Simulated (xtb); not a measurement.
# GFN1-xTB run of SnBr2 (SMILES [Br][Sn][Br])

Aim: the energy change on altering one bond length of SnBr2 at GFN1-xTB, from 2 runs. 

The results are computed with xtb 6.7.1.

7 further runs of the same task are left out: 7 set aside as unsound or not needed.

**1. Starting point**

SnBr2 has 3 atoms, charge 0, and is taken as a singlet. SMILES: `[Br][Sn][Br]`. The shape comes from GFN2-xTB, which is rough for such elements, and wasn't checked as a minimum.

Bond lengths: Sn1–Br2 2.545 Å, Sn1–Br3 2.545 Å. Angles: Br2–Sn1–Br3 100.4°.

**2. Energy and gradient at GFN1-xTB**

geom.xyz

```xyz
3
SnBr2
Sn     0.00500000    -0.00704000    -1.08603000
Br     1.95245000    -0.01908000     0.55211000
Br    -1.95744000     0.02612000     0.53392000
```

Launch:

```console
xtb geom.xyz --gfn 1 --grad > out.txt
```

Log:

```text
* xtb version 6.7.1
[...]
          :  # basis functions                  30          :
[...]
          :  # electrons                        18          :
[...]
          :  Hamiltonian                  GFN1-xTB          :
[...]
          :  net charge                          0          :
          :  unpaired electrons                  0          :
[...]
   *** convergence criteria satisfied after 12 iterations ***
[...]
         ::                     SUMMARY                     ::
         :::::::::::::::::::::::::::::::::::::::::::::::::::::
         :: total energy             -10.355698174809 Eh    ::
         :: gradient norm              0.011397218822 Eh/a0 ::
         :: HOMO-LUMO gap              3.341581194101 eV    ::
         ::.................................................::
         :: SCC energy               -10.363521923254 Eh    ::
         :: -> electrostatic           0.010762897028 Eh    ::
         :: repulsion energy           0.009120841588 Eh    ::
         :: dispersion energy         -0.001297093143 Eh    ::
         :: halogen bond corr.         0.000000000000 Eh    ::
         :: add. restraining           0.000000000000 Eh    ::
         :: total charge              -0.000000000000 e     ::
         :::::::::::::::::::::::::::::::::::::::::::::::::::::
[...]
         9        2.0000           -0.4057097             -11.0399 (HOMO)
        10                         -0.2829089              -7.6983 (LUMO)
[...]
     #   Z sym  total        # sym  WBO       # sym  WBO       # sym  WBO
 ---------------------------------------------------------------------------
     1  50 Sn   2.514 --     2 Br   1.257     3 Br   1.257
     2  35 Br   1.314 --     1 Sn   1.257
     3  35 Br   1.314 --     1 Sn   1.257
 ---------------------------------------------------------------------------
[...]
          | TOTAL ENERGY              -10.355698174809 Eh   |
          | GRADIENT NORM               0.011397218822 Eh/α |
          | HOMO-LUMO GAP               3.341581194101 eV   |
           -------------------------------------------------
[...]
```

Standard error:

```text
normal termination of xtb
```

It took 0.026 s on 1 thread of Intel Xeon 6975P-C (Granite Rapids), shared host.

**3. The distorted shape, same level**

struc.xyz

```xyz
3
Br2Sn
Sn     0.299340    -0.012014    -1.329001
Br     2.246790    -0.024054     0.309139
Br    -1.957440     0.026120     0.533920
```

Launch:

```console
xtb struc.xyz -c 0 --grad --gfn 1 --parallel 1 | tee xtb.out
```

Log:

```text
* xtb version 6.7.1
[...]
          :  # basis functions                  30          :
[...]
          :  # electrons                        18          :
[...]
          :  Hamiltonian                  GFN1-xTB          :
[...]
          :  net charge                          0          :
          :  unpaired electrons                  0          :
[...]
   *** convergence criteria satisfied after 13 iterations ***
[...]
         ::                     SUMMARY                     ::
         :::::::::::::::::::::::::::::::::::::::::::::::::::::
         :: total energy             -10.328087210623 Eh    ::
         :: gradient norm              0.082575038468 Eh/a0 ::
         :: HOMO-LUMO gap              2.133054786131 eV    ::
         ::.................................................::
         :: SCC energy               -10.331655743438 Eh    ::
         :: -> electrostatic           0.017342403923 Eh    ::
         :: repulsion energy           0.004840778953 Eh    ::
         :: dispersion energy         -0.001272246138 Eh    ::
         :: halogen bond corr.         0.000000000000 Eh    ::
         :: add. restraining           0.000000000000 Eh    ::
         :: total charge               0.000000000000 e     ::
         :::::::::::::::::::::::::::::::::::::::::::::::::::::
[...]
         9        2.0000           -0.3764868             -10.2447 (HOMO)
        10                         -0.2980985              -8.1117 (LUMO)
[...]
     #   Z sym  total        # sym  WBO       # sym  WBO       # sym  WBO
 ---------------------------------------------------------------------------
     1  50 Sn   2.444 --     2 Br   1.302     3 Br   1.142
     2  35 Br   1.351 --     1 Sn   1.302
     3  35 Br   1.191 --     1 Sn   1.142
 ---------------------------------------------------------------------------
[...]
          | TOTAL ENERGY              -10.328087210623 Eh   |
          | GRADIENT NORM               0.082575038468 Eh/α |
          | HOMO-LUMO GAP               2.133054786131 eV   |
           -------------------------------------------------
[...]
```

Standard error:

```text
normal termination of xtb
```

It took 0.026 s on 1 thread of Intel Xeon 6975P-C (Granite Rapids), shared host.

**4. What came out**

Level: GFN1-xTB.

| quantity | value |
| --- | --- |
| first shape: total energy | -10.35570 Eh |
| first shape: dipole moment | 5.90 D |
| first shape: HOMO energy | -11.04 eV |
| first shape: LUMO energy | -7.70 eV |
| first shape: HOMO–LUMO gap | 3.34 eV |
| first shape: dispersion energy | -3.41 kJ/mol |
| first shape: largest force on an atom | 0.416 eV/Å |
| distorted shape: total energy | -10.32809 Eh |
| distorted shape: dipole moment | 6.43 D |
| distorted shape: HOMO energy | -10.24 eV |
| distorted shape: LUMO energy | -8.11 eV |
| distorted shape: HOMO–LUMO gap | 2.13 eV |
| distorted shape: dispersion energy | -3.34 kJ/mol |
| distorted shape: largest force on an atom | 3.006 eV/Å |
| energy change with the Sn1–Br3 bond stretched from 2.545 to 2.927 Å | 0.751 eV |

With the Sn1–Br3 bond stretched from 2.545 to 2.927 Å the energy rises by 0.75 eV (17.3 kcal/mol). The first shape isn't relaxed at this level, so the change isn't measured from a minimum. The largest force (first shape) is 0.42 eV/Å: the shape isn't a stationary point for this species at this level.
